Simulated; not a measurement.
# A bilayer of two SnO sheets of the antiPbO type: two sheets slid over each other, part 2 of 3

A grid of calculations on a bilayer of two SnO sheets of the antiPbO type (8 atoms in the cell), to see where the energy is lowest and how it rises around there.

DFT PBE+D3(BJ), scalar-relativistic, plane waves, PAW.

### Step 8. Grid point (2/10, 3/10) of the map's two axes

The input, input.yaml:

```yaml
crystal:
  lattice:
    - [4.7229721006, 0.0, 0.0]
    - [0.0, 4.7229721006, 0.0]
    - [0.0, 0.0, 18.9549999963]
  atoms:
    - { symbol: Sn, position: [0.0, 0.0, 0.2565945661] }
    - { symbol: Sn, position: [0.5, 0.5, 0.2565945661] }
    - { symbol: O, position: [0.0, 0.5, 0.2757847533] }
    - { symbol: O, position: [0.5, 0.0, 0.2374043788] }
    - { symbol: Sn, position: [-0.3, 0.8, 0.4426932207] }
    - { symbol: Sn, position: [0.2, 1.3, 0.4426932207] }
    - { symbol: O, position: [-0.3, 1.3, 0.461883408] }
    - { symbol: O, position: [0.2, 0.8, 0.4235030335] }
basis:
  ecutwfc: 420
kpoints:
  mp_grid: { grid: [7, 7, 1] }
hamiltonian:
  xc: pbe
  pseudopotentials: { kind: paw, paw: { folder: soft_1 } }
  dispersion: d3bj
scf:
  occupations: { method: gaussian, width: 0.05 }
output:
  forces: true
  eigenvalues: true
efield:
  axis: 3
  dipole_correction: true
  ramp_width: 0.04
```

Launch:

```sh
> dft run input.yaml --threads 1 --pin off --max-ram 3072MiB --backend cpu --events-out ev --progress --plain --runs-dir out
```

What it wrote:

```text
Warning: RAYON_NUM_THREADS=1 ignored (pool sized by the plan → 1); use --threads N
[... 9 set-up lines as earlier in the session ...]
Crystal: 8 atoms, lattice volume = 422.819 Å³
Basis set: ecut = 420 eV, 8295 PW (Γ), exchange–correlation on 64×64×256 points (8 copies of the dense FFT grid, shifted against one another)
Bands: 48, of which v1, the nominal top of the filled ones, is band 40 counted from 1 (39 counted from 0)
Symmetry: 1 space group operations
k-points: 25 of 49 (time reversal used)
[... 8 set-up lines as earlier in the session ...]
SCF iter   1: F=—  HF=-26372.761529 eV  |F-HF|=—  |Δ(HF+E_count)|=         —  Δρ=8.58e-2  dr2=3.98e1  ethr=3.10e-3  p=0.000 e·Å  D=1.49e-6 V/Å  ΔV_dip=-0.00 eV  dr2_dipole=1.89e-9  V_vac-E_F(+/−)=5.87/5.87 eV  ⟨swp⟩=7.3  Hψ=4639  notcnv=0
efield: sawtooth ramp at fractional position 0.8296 (placed from the atoms, in the widest stretch of the axis that holds none; the zero of the levels goes with the place), width 0.0400; the density the first Hamiltonian is built on has a dipole p = 0.000 e·Å; the dipole correction subtracts the counter field D = 1.49e-6 V/Å, which shifts the + side's vacuum level by -0.00 eV against the − side's; the planar-averaged density in the ramp window peaks in size at 1.6e-6 e/Å³
preconditioner: auto → Resta (q_TF=auto, 2.067 Å⁻¹)  ε∞=1.9  [insulator: Δε(μ)=1.279 eV  Ē_g=17.085 eV  σ=0.050 eV  W_gap=1.00  n_scr=68 (ndim 8)  ℏωp=16.2 eV  f_vac=0.586  D(μ)=0.00/eV (n_scr^D=0)  ε∞_Penn≈1.9  vacuum switching on, ρ_ref=2.1e-2 e/Å³]
SCF iter   2: F=—  HF=-26367.621659 eV  |F-HF|=—  |Δ(HF+E_count)|=    5.14e0  Δρ=8.76e-2  dr2=2.54e1  ethr=3.10e-3  p=-0.000 e·Å  D=-3.54e-5 V/Å  ΔV_dip=0.00 eV  dr2_dipole=3.68e-7  V_vac-E_F(+/−)=3.06/3.06 eV  ⟨swp⟩=4.4  Hψ=2961  notcnv=0  defer=90
SCF iter   3: F=—  HF=-26363.357997 eV  |F-HF|=—  |Δ(HF+E_count)|=    4.26e0  Δρ=1.29e-2  dr2=1.35e0  ethr=3.10e-3  p=0.000 e·Å  D=4.59e-5 V/Å  ΔV_dip=-0.00 eV  dr2_dipole=5.29e-7  V_vac-E_F(+/−)=4.13/4.13 eV  ⟨swp⟩=3.9  Hψ=2365  notcnv=0  defer=77
SCF iter   4: F=—  HF=-26363.460420 eV  |F-HF|=—  |Δ(HF+E_count)|=   1.02e-1  Δρ=2.44e-2  dr2=2.70e0  ethr=1.69e-3  p=-0.002 e·Å  D=-7.67e-4 V/Å  ΔV_dip=0.01 eV  dr2_dipole=1.86e-4  V_vac-E_F(+/−)=3.02/3.01 eV  ⟨swp⟩=3.0  Hψ=2016  notcnv=0  defer=83
SCF iter   5: F=—  HF=-26363.177583 eV  |F-HF|=—  |Δ(HF+E_count)|=   2.83e-1  Δρ=1.20e-2  dr2=9.11e-1  ethr=1.69e-3  p=0.004 e·Å  D=1.55e-3 V/Å  ΔV_dip=-0.03 eV  dr2_dipole=6.15e-4  V_vac-E_F(+/−)=3.12/3.14 eV  ⟨swp⟩=2.0  Hψ=1516  notcnv=0  defer=83
SCF iter   6: F=—  HF=-26363.034871 eV  |F-HF|=—  |Δ(HF+E_count)|=   1.43e-1  Δρ=4.44e-3  dr2=1.35e-1  ethr=1.14e-3  p=-0.003 e·Å  D=-1.19e-3 V/Å  ΔV_dip=0.02 eV  dr2_dipole=3.46e-4  V_vac-E_F(+/−)=3.34/3.32 eV  ⟨swp⟩=2.1  Hψ=1467  notcnv=0  defer=80
SCF iter   7: F=—  HF=-26363.012394 eV  |F-HF|=—  |Δ(HF+E_count)|=   2.25e-2  Δρ=9.42e-4  dr2=1.07e-2  ethr=1.69e-4  p=0.008 e·Å  D=3.22e-3 V/Å  ΔV_dip=-0.06 eV  dr2_dipole=2.96e-3  V_vac-E_F(+/−)=3.43/3.49 eV  ⟨swp⟩=2.2  Hψ=1575  notcnv=0  defer=77
SCF iter   8: F=—  HF=-26363.012009 eV  |F-HF|=—  |Δ(HF+E_count)|=   3.85e-4  Δρ=5.45e-4  dr2=2.00e-3  ethr=1.34e-5  p=-0.002 e·Å  D=-1.02e-3 V/Å  ΔV_dip=0.02 eV  dr2_dipole=3.26e-4  V_vac-E_F(+/−)=3.48/3.46 eV  ⟨swp⟩=1.9  Hψ=1242  notcnv=0  defer=77
SCF iter   9: F=—  HF=-26363.011949 eV  |F-HF|=—  |Δ(HF+E_count)|=   6.07e-5  Δρ=2.19e-4  dr2=1.23e-4  ethr=2.50e-6  p=-0.000 e·Å  D=-8.55e-5 V/Å  ΔV_dip=0.00 eV  dr2_dipole=2.02e-6  V_vac-E_F(+/−)=3.48/3.48 eV  ⟨swp⟩=2.0  Hψ=1350  notcnv=0  defer=77
SCF iter  10: F=—  HF=-26363.012023 eV  |F-HF|=—  |Δ(HF+E_count)|=   7.39e-5  Δρ=1.71e-4  dr2=1.23e-4  ethr=1.54e-7  p=0.000 e·Å  D=1.88e-5 V/Å  ΔV_dip=-0.00 eV  dr2_dipole=2.25e-8  V_vac-E_F(+/−)=3.47/3.47 eV  ⟨swp⟩=2.0  Hψ=1532  notcnv=0  defer=77
SCF iter  11: F=—  HF=-26363.012017 eV  |F-HF|=—  |Δ(HF+E_count)|=   6.07e-6  Δρ=4.66e-5  dr2=5.89e-6  ethr=1.53e-7  p=-0.000 e·Å  D=-2.80e-5 V/Å  ΔV_dip=0.00 eV  dr2_dipole=1.86e-7  V_vac-E_F(+/−)=3.47/3.47 eV  ⟨swp⟩=2.0  Hψ=1405  notcnv=0  defer=77
SCF iter  12: F=—  HF=-26363.012018 eV  |F-HF|=—  |Δ(HF+E_count)|=   1.27e-6  Δρ=1.17e-5  dr2=4.84e-7  ethr=7.36e-9  p=0.000 e·Å  D=9.67e-6 V/Å  ΔV_dip=-0.00 eV  dr2_dipole=1.54e-9  V_vac-E_F(+/−)=3.47/3.47 eV  ⟨swp⟩=2.0  Hψ=1548  notcnv=0  defer=77
SCF iter  13: F=—  HF=-26363.012018 eV  |F-HF|=—  |Δ(HF+E_count)|=   2.79e-7  Δρ=5.46e-6  dr2=1.07e-7  ethr=1.25e-10  p=-0.000 e·Å  D=-7.61e-6 V/Å  ΔV_dip=0.00 eV  dr2_dipole=1.12e-9  V_vac-E_F(+/−)=3.47/3.47 eV  ⟨swp⟩=15.6  Hψ=6241  notcnv=0
SCF iter  14: F=-26363.012018 eV  HF=-26363.012018 eV  |F-HF|=2.64e-8  |Δ(HF+E_count)|=   3.04e-8  Δρ=3.52e-6  dr2=5.16e-8  ethr=1.25e-10  p=0.000 e·Å  D=8.38e-6 V/Å  ΔV_dip=-0.00 eV  dr2_dipole=2.19e-9  V_vac-E_F(+/−)=3.47/3.47 eV  ⟨swp⟩=5.1  Hψ=4030  notcnv=0
SCF 1 converged in 14 iterations: F = -26363.012018 eV  dr2 = 5.16e-8
SCF converged after 14 iterations
Free energy (F): -26363.012018 eV
Harris-Foulkes:  -26363.012018 eV  (|F-HF|=2.64e-8)
Internal energy: -26363.008714 eV  (E = F + TS)
E sigma→0 (E₀):  -26363.010366 eV
Entropy (-TS):   -0.003304 eV (-0.413 meV/atom)
Fermi energy:    1.029097 eV
Dipole field:    D = -0.000035 V/Å  (p = -0.000082 e·Å, saw-weighted, corrected)
Work function:   Φ+ = 3.4713 eV   Φ− = 3.4707 eV
Levels:          The Fermi level and band energies are counted from a zero that moves with the ramp; work functions are not
--- Per-component energies (eV) ---
  E_band       = -1072.952368
  E_kinetic    = 1327.312588
  E_local      = -42288.950226  (includes V_loc(G=0)·N_el)
  E_nonlocal   = 788.932952
  E_hartree    = 20615.893269
  E_xc         = -786.349849
  E_vxc        = -680.438539  (∫ρ·V_xc dr)
  E_paw        = -18118.065852  (= ΣΔE_a)
  E_vpaw       = -1451.588332  (= ΣTr[D̂ρ^β])
  E_aug_tail   = 0.004128  (compensation charges beyond the density's cutoff)
  E_efield     = 0.000000  (sawtooth field / dipole correction)
  E_vefield    = 0.000000  (∫n·V_field dr)
  E_ewald      = 12099.383426
  E_disp       = -1.169150  (pairwise vdW)
  E_smearing   = -0.003304  (= −TS)
  E_closure    = -0.000000  (closes the sum)
  Σ components = -26363.012018   (vs F -26363.012018, Δ=0.00e0)
--- Forces (eV/Å), atoms counted from 1 ---
  atom   1  Sn     0.03747618    -0.05169737     0.33155959
  atom   2  Sn     0.01664118     0.05082955     0.39820825
  atom   3  O     -0.10223451    -0.17590314    -0.27631323
  atom   4  O     -0.04965430     0.00628260    -0.00490119
  atom   5  Sn    -0.01664331    -0.05082811    -0.39818657
  atom   6  Sn    -0.03747610     0.05169623    -0.33153711
  atom   7  O      0.04964953    -0.00628889     0.00493534
  atom   8  O      0.10224023     0.17590864     0.27632118
  max |Σ_I F_I| component: 8.63e-5 eV/Å
--- Band table (eV; the first three rows and the last of 25) ---
  k-point 0: bands = ["-21.0654", "-21.0647", "-21.0177", "-21.0143", "-20.8882", "-20.8877", "-20.8648", "-20.8645", "-20.8609", "-20.8600", "-20.8286", "-20.8278", "-20.8202", "-20.8178", "-20.8155", "-20.8075", "-20.6888", "-20.6881", "-20.6524", "-20.6523", "-17.3756", "-17.2620", "-16.3660", "-16.3365", "-5.5458", "-5.0284", "-4.9852", "-4.9820", "-4.9008", "-4.8705", "-3.6612", "-3.5130", "-3.5043", "-2.9995", "-2.9706", "-2.9028", "-2.8923", "-2.5318", "-1.7779", "-1.3961", "1.6169", "2.5134", "2.9901", "3.0127", "4.0663", "4.7362", "5.2332", "5.6614"]
  k-point 1: bands = ["-21.0406", "-21.0396", "-21.0052", "-21.0015", "-20.8775", "-20.8771", "-20.8639", "-20.8619", "-20.8600", "-20.8582", "-20.8336", "-20.8315", "-20.8225", "-20.8199", "-20.8177", "-20.8100", "-20.6969", "-20.6963", "-20.6650", "-20.6649", "-17.3472", "-17.2389", "-16.4338", "-16.4039", "-5.8300", "-5.6264", "-5.4105", "-5.2982", "-4.8632", "-4.7957", "-3.5702", "-3.0567", "-3.0480", "-2.8108", "-2.6195", "-2.5159", "-2.4765", "-2.3899", "-1.7524", "-1.3372", "1.5763", "2.4147", "2.5334", "3.2026", "4.1886", "4.8207", "5.2326", "5.3577"]
  k-point 2: bands = ["-20.9775", "-20.9759", "-20.9730", "-20.9691", "-20.8616", "-20.8587", "-20.8577", "-20.8543", "-20.8465", "-20.8463", "-20.8426", "-20.8400", "-20.8287", "-20.8251", "-20.8236", "-20.8165", "-20.7247", "-20.7243", "-20.6996", "-20.6994", "-17.2549", "-17.1616", "-16.6170", "-16.5801", "-6.3455", "-6.2142", "-5.9976", "-5.8443", "-4.5915", "-4.5292", "-3.3344", "-3.3073", "-3.3030", "-2.3569", "-2.1196", "-1.9846", "-1.3464", "-1.3017", "-1.1757", "-0.9449", "1.5071", "1.9015", "2.5456", "3.0181", "4.4587", "4.5664", "5.0607", "5.2294"]
  k-point 24: bands = ["-20.9334", "-20.9298", "-20.9127", "-20.9100", "-20.8684", "-20.8644", "-20.8555", "-20.8534", "-20.8364", "-20.8361", "-20.8326", "-20.8299", "-20.8203", "-20.8130", "-20.7955", "-20.7932", "-20.7716", "-20.7704", "-20.7430", "-20.7419", "-17.0967", "-17.0263", "-16.8846", "-16.8284", "-6.9235", "-6.7405", "-6.6226", "-6.4014", "-3.9000", "-3.8137", "-3.4334", "-3.3530", "-2.7714", "-2.2554", "-2.1108", "-1.8555", "-0.4428", "-0.2131", "-0.1257", "0.0363", "1.2680", "1.8465", "2.2613", "2.8428", "3.8457", "4.1067", "4.1550", "4.5773"]
```

Wall time 63 s (1 thread of Arm Neoverse V1, shared host); peak memory 0.66 GiB.

Read from this run: work function 3.47 eV.

### Step 9. The run at (3/10, 4/10) of the map's two axes

input.yaml: that of step 8 with these lines changed.

```diff
@@ -10,6 +10,6 @@
     - { symbol: O, position: [0.5, 0.0, 0.2374043788] }
-    - { symbol: Sn, position: [-0.3, 0.8, 0.4426932207] }
-    - { symbol: Sn, position: [0.2, 1.3, 0.4426932207] }
-    - { symbol: O, position: [-0.3, 1.3, 0.461883408] }
-    - { symbol: O, position: [0.2, 0.8, 0.4235030335] }
+    - { symbol: Sn, position: [-0.2, 0.9, 0.4426932207] }
+    - { symbol: Sn, position: [0.3, 1.4, 0.4426932207] }
+    - { symbol: O, position: [-0.2, 1.4, 0.461883408] }
+    - { symbol: O, position: [0.3, 0.9, 0.4235030335] }
 basis:
```

Launch:

```sh
> dft run input.yaml --threads 1 --pin off --max-ram 3072MiB --backend cpu --events-out ev --progress --plain --runs-dir out
```

What it wrote:

```text
Warning: RAYON_NUM_THREADS=1 ignored (pool sized by the plan → 1); use --threads N
[... 9 set-up lines as earlier in the session ...]
Crystal: 8 atoms, lattice volume = 422.819 Å³
Basis set: ecut = 420 eV, 8295 PW (Γ), exchange–correlation on 64×64×256 points (8 copies of the dense FFT grid, shifted against one another)
Bands: 48, of which v1, the nominal top of the filled ones, is band 40 counted from 1 (39 counted from 0)
[... 1 set-up line as earlier in the session ...]
k-points: 25 of 49 (time reversal used)
[... 8 set-up lines as earlier in the session ...]
SCF iter   1: F=—  HF=-26372.769061 eV  |F-HF|=—  |Δ(HF+E_count)|=         —  Δρ=8.56e-2  dr2=3.96e1  ethr=3.10e-3  p=0.000 e·Å  D=1.49e-6 V/Å  ΔV_dip=-0.00 eV  dr2_dipole=7.54e-10  V_vac-E_F(+/−)=5.87/5.87 eV  ⟨swp⟩=7.5  Hψ=4699  notcnv=0  defer=1
efield: sawtooth ramp at fractional position 0.8296 (placed from the atoms, in the widest stretch of the axis that holds none; the zero of the levels goes with the place), width 0.0400; the density the first Hamiltonian is built on has a dipole p = 0.000 e·Å; the dipole correction subtracts the counter field D = 1.49e-6 V/Å, which shifts the + side's vacuum level by -0.00 eV against the − side's; the planar-averaged density in the ramp window peaks in size at 1.6e-6 e/Å³
preconditioner: auto → Resta (q_TF=auto, 2.067 Å⁻¹)  ε∞=1.9  [insulator: Δε(μ)=1.224 eV  Ē_g=17.096 eV  σ=0.050 eV  W_gap=1.00  n_scr=68 (ndim 8)  ℏωp=16.2 eV  f_vac=0.586  D(μ)=0.00/eV (n_scr^D=0)  ε∞_Penn≈1.9  vacuum switching on, ρ_ref=2.1e-2 e/Å³]
SCF iter   2: F=—  HF=-26367.781234 eV  |F-HF|=—  |Δ(HF+E_count)|=    4.99e0  Δρ=8.77e-2  dr2=2.55e1  ethr=3.10e-3  p=-0.000 e·Å  D=-2.99e-5 V/Å  ΔV_dip=0.00 eV  dr2_dipole=1.79e-7  V_vac-E_F(+/−)=3.19/3.19 eV  ⟨swp⟩=4.4  Hψ=2975  notcnv=0  defer=84
preconditioner: auto → LDOS  [insulator: Δε(μ)=0.128 eV  Ē_g=16.658 eV  σ=0.050 eV  W_gap=0.93  n_scr=68 (ndim 8)  ℏωp=16.2 eV  f_vac=0.599  D(μ)=0.39/eV (n_scr^D=2)  ε∞_Penn≈1.9  β→1.0]
SCF iter   3: F=—  HF=-26363.389845 eV  |F-HF|=—  |Δ(HF+E_count)|=    4.39e0  Δρ=1.22e-2  dr2=1.26e0  ethr=3.10e-3  p=-0.000 e·Å  D=-9.33e-7 V/Å  ΔV_dip=0.00 eV  dr2_dipole=1.46e-9  V_vac-E_F(+/−)=4.05/4.05 eV  ⟨swp⟩=3.9  Hψ=2356  notcnv=0  defer=87
SCF iter   4: F=—  HF=-26363.274662 eV  |F-HF|=—  |Δ(HF+E_count)|=   1.15e-1  Δρ=1.02e-2  dr2=7.40e-1  ethr=1.58e-3  p=-0.000 e·Å  D=-4.51e-5 V/Å  ΔV_dip=0.00 eV  dr2_dipole=1.87e-7  V_vac-E_F(+/−)=3.14/3.14 eV  ⟨swp⟩=3.2  Hψ=1910  notcnv=0  defer=75
SCF iter   5: F=—  HF=-26363.185779 eV  |F-HF|=—  |Δ(HF+E_count)|=   8.89e-2  Δρ=6.33e-3  dr2=2.73e-1  ethr=9.25e-4  p=-0.000 e·Å  D=-3.52e-5 V/Å  ΔV_dip=0.00 eV  dr2_dipole=1.06e-9  V_vac-E_F(+/−)=3.28/3.28 eV  ⟨swp⟩=2.0  Hψ=1178  notcnv=0  defer=75
SCF iter   6: F=—  HF=-26363.138977 eV  |F-HF|=—  |Δ(HF+E_count)|=   4.68e-2  Δρ=1.81e-3  dr2=2.31e-2  ethr=3.41e-4  p=-0.000 e·Å  D=-3.35e-6 V/Å  ΔV_dip=0.00 eV  dr2_dipole=1.35e-8  V_vac-E_F(+/−)=3.42/3.42 eV  ⟨swp⟩=2.4  Hψ=1529  notcnv=0  defer=75
SCF iter   7: F=—  HF=-26363.135409 eV  |F-HF|=—  |Δ(HF+E_count)|=   3.57e-3  Δρ=2.25e-4  dr2=3.84e-4  ethr=2.89e-5  p=-0.000 e·Å  D=-2.85e-6 V/Å  ΔV_dip=0.00 eV  dr2_dipole=8.78e-10  V_vac-E_F(+/−)=3.47/3.47 eV  ⟨swp⟩=2.0  Hψ=1525  notcnv=0  defer=77
SCF iter   8: F=—  HF=-26363.135401 eV  |F-HF|=—  |Δ(HF+E_count)|=   7.88e-6  Δρ=4.77e-5  dr2=1.68e-5  ethr=4.80e-7  p=0.000 e·Å  D=2.61e-6 V/Å  ΔV_dip=-0.00 eV  dr2_dipole=7.08e-10  V_vac-E_F(+/−)=3.47/3.47 eV  ⟨swp⟩=2.4  Hψ=1647  notcnv=0  defer=77
SCF iter   9: F=—  HF=-26363.135379 eV  |F-HF|=—  |Δ(HF+E_count)|=   2.25e-5  Δρ=1.73e-5  dr2=1.73e-6  ethr=2.10e-8  p=-0.000 e·Å  D=-1.37e-6 V/Å  ΔV_dip=0.00 eV  dr2_dipole=1.13e-9  V_vac-E_F(+/−)=3.47/3.47 eV  ⟨swp⟩=2.5  Hψ=1942  notcnv=0  defer=77
SCF iter  10: F=—  HF=-26363.135379 eV  |F-HF|=—  |Δ(HF+E_count)|=   3.78e-8  Δρ=3.97e-6  dr2=1.01e-7  ethr=2.16e-9  p=0.000 e·Å  D=2.51e-6 V/Å  ΔV_dip=-0.00 eV  dr2_dipole=6.18e-10  V_vac-E_F(+/−)=3.47/3.47 eV  ⟨swp⟩=2.9  Hψ=2227  notcnv=0  defer=77
SCF iter  11: F=-26363.135379 eV  HF=-26363.135379 eV  |F-HF|=4.30e-9  |Δ(HF+E_count)|=   1.25e-8  Δρ=1.19e-6  dr2=6.80e-9  ethr=1.25e-10  p=0.000 e·Å  D=4.47e-7 V/Å  ΔV_dip=-0.00 eV  dr2_dipole=8.93e-11  V_vac-E_F(+/−)=3.48/3.48 eV  ⟨swp⟩=15.2  Hψ=6381  notcnv=0
SCF 1 converged in 11 iterations: F = -26363.135379 eV  dr2 = 6.80e-9
SCF converged after 11 iterations
Free energy (F): -26363.135379 eV
Harris-Foulkes:  -26363.135379 eV  (|F-HF|=4.30e-9)
Internal energy: -26363.134283 eV  (E = F + TS)
E sigma→0 (E₀):  -26363.134831 eV
Entropy (-TS):   -0.001096 eV (-0.137 meV/atom)
Fermi energy:    1.021476 eV
Dipole field:    D = 0.000009 V/Å  (p = 0.000021 e·Å, saw-weighted, corrected)
Work function:   Φ+ = 3.4750 eV   Φ− = 3.4751 eV
Levels:          The Fermi level and band energies are counted from a zero that moves with the ramp; work functions are not
--- Per-component energies (eV) ---
  E_band       = -1075.059919
  E_kinetic    = 1326.799710
  E_local      = -42284.520283  (includes V_loc(G=0)·N_el)
  E_nonlocal   = 788.746725
  E_hartree    = 20613.048045
  E_xc         = -786.001270
  E_vxc        = -680.029848  (∫ρ·V_xc dr)
  E_paw        = -18118.427988  (= ΣΔE_a)
  E_vpaw       = -1452.159415  (= ΣTr[D̂ρ^β])
  E_aug_tail   = 0.004119  (compensation charges beyond the density's cutoff)
  E_efield     = 0.000000  (sawtooth field / dipole correction)
  E_vefield    = 0.000000  (∫n·V_field dr)
  E_ewald      = 12098.386191
  E_disp       = -1.169531  (pairwise vdW)
  E_smearing   = -0.001096  (= −TS)
  E_closure    = -0.000000  (closes the sum)
  Σ components = -26363.135379   (vs F -26363.135379, Δ=0.00e0)
--- Forces (eV/Å), atoms counted from 1 ---
  atom   1  Sn     0.01316731    -0.02968974     0.51611405
  atom   2  Sn     0.01277571     0.01006286     0.50558215
  atom   3  O     -0.06127925    -0.04497515    -0.31214150
  atom   4  O     -0.08620617    -0.02864698    -0.13564855
  atom   5  Sn    -0.01277537    -0.01006364    -0.50559779
  atom   6  Sn    -0.01316836     0.02968999    -0.51612531
  atom   7  O      0.08620615     0.02864689     0.13564837
  atom   8  O      0.06128003     0.04497535     0.31214534
  max |Σ_I F_I| component: 2.33e-5 eV/Å
--- Band table (eV; the first three rows and the last of 25) ---
  k-point 0: bands = ["-21.0983", "-21.0952", "-21.0421", "-21.0295", "-20.9209", "-20.9202", "-20.8898", "-20.8872", "-20.8845", "-20.8801", "-20.8579", "-20.8405", "-20.8378", "-20.8345", "-20.8330", "-20.8313", "-20.7201", "-20.7198", "-20.6843", "-20.6841", "-17.3978", "-17.2944", "-16.3823", "-16.3814", "-5.5685", "-5.0482", "-5.0174", "-4.9975", "-4.9419", "-4.8613", "-3.7798", "-3.6503", "-3.3098", "-3.0081", "-2.9961", "-2.9556", "-2.9369", "-2.5318", "-1.6947", "-1.5468", "1.5639", "2.4247", "2.5698", "3.7726", "4.0790", "4.7461", "5.2309", "5.4619"]
  k-point 1: bands = ["-21.0731", "-21.0704", "-21.0297", "-21.0168", "-20.9102", "-20.9095", "-20.8883", "-20.8855", "-20.8828", "-20.8790", "-20.8622", "-20.8432", "-20.8411", "-20.8367", "-20.8357", "-20.8334", "-20.7282", "-20.7279", "-20.6968", "-20.6966", "-17.3698", "-17.2713", "-16.4538", "-16.4449", "-5.8482", "-5.6725", "-5.3985", "-5.3320", "-4.8889", "-4.8254", "-3.5631", "-3.1001", "-3.0727", "-2.9223", "-2.5846", "-2.5325", "-2.4800", "-2.4131", "-1.6762", "-1.4725", "1.5114", "2.1618", "2.5878", "3.6371", "4.1895", "4.8331", "5.1038", "5.3490"]
  k-point 2: bands = ["-21.0084", "-21.0066", "-20.9984", "-20.9847", "-20.8853", "-20.8829", "-20.8823", "-20.8798", "-20.8785", "-20.8752", "-20.8702", "-20.8524", "-20.8483", "-20.8420", "-20.8411", "-20.8389", "-20.7560", "-20.7554", "-20.7312", "-20.7310", "-17.2783", "-17.1937", "-16.6406", "-16.6172", "-6.3499", "-6.2810", "-5.9874", "-5.8730", "-4.6195", "-4.5573", "-3.3643", "-3.3350", "-3.2953", "-2.3646", "-2.1805", "-1.9456", "-1.4681", "-1.3013", "-1.1512", "-1.0165", "1.4172", "1.7796", "2.6740", "3.2409", "4.3494", "4.5673", "5.0958", "5.2019"]
  k-point 24: bands = ["-20.9610", "-20.9508", "-20.9392", "-20.9276", "-20.8922", "-20.8892", "-20.8798", "-20.8746", "-20.8647", "-20.8626", "-20.8512", "-20.8478", "-20.8418", "-20.8386", "-20.8249", "-20.8216", "-20.8009", "-20.8001", "-20.7737", "-20.7729", "-17.1202", "-17.0578", "-16.9085", "-16.8659", "-6.9540", "-6.8373", "-6.5690", "-6.4213", "-3.9005", "-3.8679", "-3.4479", "-3.3939", "-2.7182", "-2.2931", "-2.0802", "-1.9129", "-0.4581", "-0.2733", "-0.2005", "-0.0992", "1.2745", "1.6280", "2.6519", "2.9190", "3.8086", "4.0612", "4.1730", "4.5743"]
```

It took 54 s on 1 thread of Arm Neoverse V1, shared host; peak memory 0.66 GiB.

Read from this run: work function 3.47 eV.

(Continued in part 3 of 3.)
